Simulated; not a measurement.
# H2O3 (trioxidane): B2PLYP/cc-pVTZ

What is the electronic atomisation energy of H2O3 (trioxidane) at B2PLYP/cc-pVTZ? 

The results are computed with an electronic-structure code.

27 further runs of the same task are left out: 27 set aside as unsound or not needed.

## 1. The system as given

The species is H2O3 (5 atoms), meant as a singlet with charge 0. SMILES: `OOO`. Geometry: relaxed at PBE0-D4/def2-TZVP. This is a higher conformer, about 11 kJ/mol above the lowest found by a separate search.

Bond lengths: O1–O2 1.403 Å, O2–O3 1.403 Å, O1–H4 0.968 Å, O3–H5 0.968 Å. Angles: O1–O2–O3 108.0°, O2–O1–H4 102.8°, O2–O3–H5 102.8°.

## 2. The energy at B2PLYP/cc-pVTZ

molecule.yaml reads:

```yaml
crystal:
  periodic: [false, false, false]
  atoms:
    - {symbol: O, position_ang: [-0.968320, -0.699970, -0.146130]}
    - {symbol: O, position_ang: [-0.133650, -0.043580, 0.770240]}
    - {symbol: O, position_ang: [1.173090, -0.066850, 0.261080]}
    - {symbol: H, position_ang: [-1.310410, 0.028200, -0.685190]}
    - {symbol: H, position_ang: [1.239280, 0.782200, -0.199990]}
basis:
  gaussian:
    orbitals: cc-pVTZ
hamiltonian:
  xc: {name: B2PLYP}
correlation:
  frozen_orbitals: {H: 0, O: 1}
accuracy: high
output: {orbitals: {seedname: orbitals}}
```

Started as:

```console
dft run molecule.yaml --threads 1 --pin off --max-ram 3480MiB --events-out events.jsonl --progress --plain --runs-dir runs
```

The log of the run:

```text
Warning: RAYON_NUM_THREADS=1 ignored (pool sized by the plan → 1); use --threads N
Functional definition: B2PLYP
  name "B2PLYP"
  parameter a = 0.53
  parameter c = 0.27
  exchange = (1 - a)*b88_x + a*exact_x
  correlation = (1 - c)*lyp_c + c*(mp2_os + mp2_ss)
2102 factors; integrals over basis functions are off by at most 3.0e-9 eV
mean field evaluation 1: about -6158.3478 eV, gradient 3.8e1 eV
mean field evaluation 2: about -6158.3548 eV, gradient 3.8e1 eV
mean field evaluation 4: about -6160.4361 eV, gradient 6.7e0 eV
mean field evaluation 8: about -6160.5053 eV, gradient 3.7e-1 eV
mean field evaluation 16: about -6160.5057 eV, gradient 3.5e-5 eV
mean field -6160.50571007 eV, -226.3944091043 hartree, gradient 6.9e-8 eV, S^2 0.000000; 0 other end points of the search recorded, 0 dependent functions left out
3 core orbitals not correlated: weight in the atoms' cores, before any rotation towards them, 1.000 or more for the frozen orbitals, at most 0.000 for the correlated occupied ones
reference -6160.50572806 eV, -226.3944097655 hartree; 10, 10 occupied and 105, 105 virtual orbitals, 2102 factors
second order -24.16305448 eV of doubles, -0.00000000 eV of singles
Total energy: -6167.02975277 eV, -226.6341632515 hartree
```

It took 8.7 s on 1 thread of Arm Neoverse V1, shared host; peak memory 0.32 GiB.

## 3. The H atom, same level

run.yaml reads:

```yaml
crystal:
  periodic: [false, false, false]
  atoms:
    - {symbol: H, position_ang: [0.000000, 0.000000, 0.000000]}
basis:
  gaussian:
    orbitals: cc-pVTZ
magnetization:
  spin_polarized: true
  initial_magnetization: 1
hamiltonian:
  xc: {name: B2PLYP}
correlation:
  frozen_orbitals: {H: 0}
accuracy: high
```

Run the same way, it converges to -0.49861 Eh (log not shown).

## 4. The O atom at the same level

run.yaml reads:

```yaml
crystal:
  periodic: [false, false, false]
  atoms:
    - {symbol: O, position_ang: [0.000000, 0.000000, 0.000000]}
basis:
  gaussian: {orbitals: cc-pVTZ}
hamiltonian: {xc: {name: B2PLYP}}
correlation: {frozen_orbitals: {O: 1}}
magnetization: {spin_polarized: true, initial_magnetization: 2}
accuracy: high
```

Started as:

```console
dft run run.yaml --threads 1 --pin off --max-ram 3480MiB --events-out events.jsonl --progress --plain --runs-dir runs
```

The log of the run:

```text
Warning: RAYON_NUM_THREADS=1 ignored (pool sized by the plan → 1); use --threads N
Functional definition: B2PLYP
  name "B2PLYP"
  parameter a = 0.53
  parameter c = 0.27
  exchange = (1 - a)*b88_x + a*exact_x
  correlation = (1 - c)*lyp_c + c*(mp2_os + mp2_ss)
299 factors; integrals over basis functions are off by at most 2.4e-9 eV
mean field evaluation 1: about -2040.8114 eV, gradient 6.5e0 eV
mean field evaluation 2: about -2040.8120 eV, gradient 6.5e0 eV
mean field evaluation 4: about -2040.9355 eV, gradient 4.6e-1 eV
mean field evaluation 8: about -2040.9364 eV, gradient 1.8e-3 eV
mean field evaluation 16: about -2040.9364 eV, gradient 4.4e-8 eV
mean field -2040.93637283 eV, -75.0030283051 hartree, gradient 4.4e-8 eV, S^2 2.004248; 0 other end points of the search recorded, 0 dependent functions left out
1 core orbitals not correlated: weight in the atoms' cores, before any rotation towards them, 1.000 or more for the frozen orbitals, at most 0.000 for the correlated occupied ones
reference -2040.93638281 eV, -75.0030286718 hartree; 4, 2 occupied and 25, 27 virtual orbitals, 299 factors
second order -4.53707140 eV of doubles, -0.00000000 eV of singles
Total energy: -2042.16139208 eV, -75.0480469324 hartree
```

It took 0.5 s on 1 thread of Arm Neoverse V1, shared host.

## 5. Outcome

At B2PLYP/cc-pVTZ, 3 core orbitals frozen:

| quantity | value |
| --- | --- |
| molecule: total energy | -226.63416 Eh |
| molecule: HOMO energy (SCF part's orbitals) | -10.41 eV |
| molecule: LUMO energy (SCF part's orbitals) | 1.50 eV |
| molecule: HOMO–LUMO gap (SCF part's orbitals) | 11.92 eV |
| H atom: total energy | -0.49861 Eh |
| H atom: ⟨S²⟩ | 0.750 |
| O atom: total energy | -75.04805 Eh |
| O atom: ⟨S²⟩ | 2.004 |
| electronic atomisation energy | 13.410 eV |

Taking the molecule apart into free atoms costs 13.41 eV (1294 kJ/mol), before zero-point energy and without spin-orbit coupling.
